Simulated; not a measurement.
**BLYP/cc-pVDZ run of SiH2 (SMILES [H][Si][H])**

What is the electronic atomisation energy of SiH2 at BLYP/cc-pVDZ? 

The results are computed with an electronic-structure code.

61 further runs of the same task are left out: 61 set aside as unsound or not needed.

### Step 1. The system as given

SiH2: 3 atoms, total charge 0, spin state singlet. As SMILES, `[H][Si][H]`. Geometry: relaxed at GFN2-xTB.

Bond lengths: Si1–H2 1.486 Å, Si1–H3 1.485 Å. Angles: H2–Si1–H3 97.1°.

### Step 2. A single-point energy at BLYP/cc-pVDZ

File input.yaml:

```yaml
basis:
  gaussian:
    orbitals: cc-pVDZ
crystal:
  periodic: [false, false, false]
  atoms:
    - symbol: Si
      position_ang: [0.005220, -0.008160, -0.655700]
    - symbol: H
      position_ang: [1.110230, -0.020010, 0.337410]
    - symbol: H
      position_ang: [-1.115450, 0.028170, 0.318290]
hamiltonian:
  xc: {name: BLYP}
accuracy: high
```

Launch:

```console
dft run input.yaml --threads 1 --pin off --max-ram 2610MiB --events-out events.jsonl --progress --plain --runs-dir runs
```

What it wrote:

```text
Warning: RAYON_NUM_THREADS=1 ignored (pool sized by the plan → 1); use --threads N
Functional definition: BLYP
  name "BLYP"
  parameter beta = 0.0042
  parameter a = 0.04918
  parameter b = 0.132
  parameter c = 0.2533
  parameter d = 0.349
  exchange = b88_x(beta = beta)
  correlation = lyp_c(a = a, b = b, c = c, d = d)
555 factors; integrals over basis functions are off by at most 2.7e-9 eV
mean field evaluation 1: about -7906.9297 eV, gradient 1.2e1 eV
mean field evaluation 2: about -7907.3618 eV, gradient 6.8e0 eV
mean field evaluation 4: about -7907.5916 eV, gradient 1.9e-1 eV
mean field evaluation 8: about -7907.5852 eV, gradient 4.8e-3 eV
mean field evaluation 16: about -7907.5852 eV, gradient 4.6e-8 eV
mean field -7907.58524576 eV, -290.5983978281 hartree, gradient 4.3e-8 eV, S^2 0.000000; 0 other end points of the search recorded, 0 dependent functions left out
reference -7907.58528350 eV, -290.5983992146 hartree; 8, 8 occupied and 20, 20 virtual orbitals, 555 factors
Total energy: -7907.58528350 eV, -290.5983992146 hartree
```

Wall time 0.87 s (1 thread of Arm Neoverse V1, shared host).

### Step 3. The H atom

File job.yaml:

```yaml
crystal:
  periodic: [false, false, false]
  atoms:
    - {symbol: H, position_ang: [0.000000, 0.000000, 0.000000]}
basis:
  gaussian:
    orbitals: cc-pVDZ
magnetization:
  spin_polarized: true
  initial_magnetization: 1
hamiltonian:
  xc: {name: BLYP}
accuracy: high
```

Run the same way, it converges to -0.49640 Eh (log not shown).

### Step 4. The Si atom, same level

File input.yaml:

```yaml
crystal:
  periodic: [false, false, false]
  atoms:
    - symbol: Si
      position_ang: [0.000000, 0.000000, 0.000000]
basis:
  gaussian:
    orbitals: cc-pVDZ
magnetization:
  spin_polarized: true
  initial_magnetization: 2
hamiltonian:
  xc: {name: BLYP}
accuracy: high
```

Run the same way, it converges to -289.37230 Eh (log not shown).

### Step 5. Outcome

At BLYP/cc-pVDZ:

```
                     quantity          value
       molecule: total energy  -290.59840 Eh
         H atom: total energy    -0.49640 Eh
                 H atom: ⟨S²⟩          0.750
        Si atom: total energy  -289.37230 Eh
                Si atom: ⟨S²⟩          2.002
electronic atomisation energy       6.348 eV
```

What this shows: Taking the molecule apart into free atoms costs 6.35 eV (613 kJ/mol), before zero-point energy and without spin-orbit coupling.
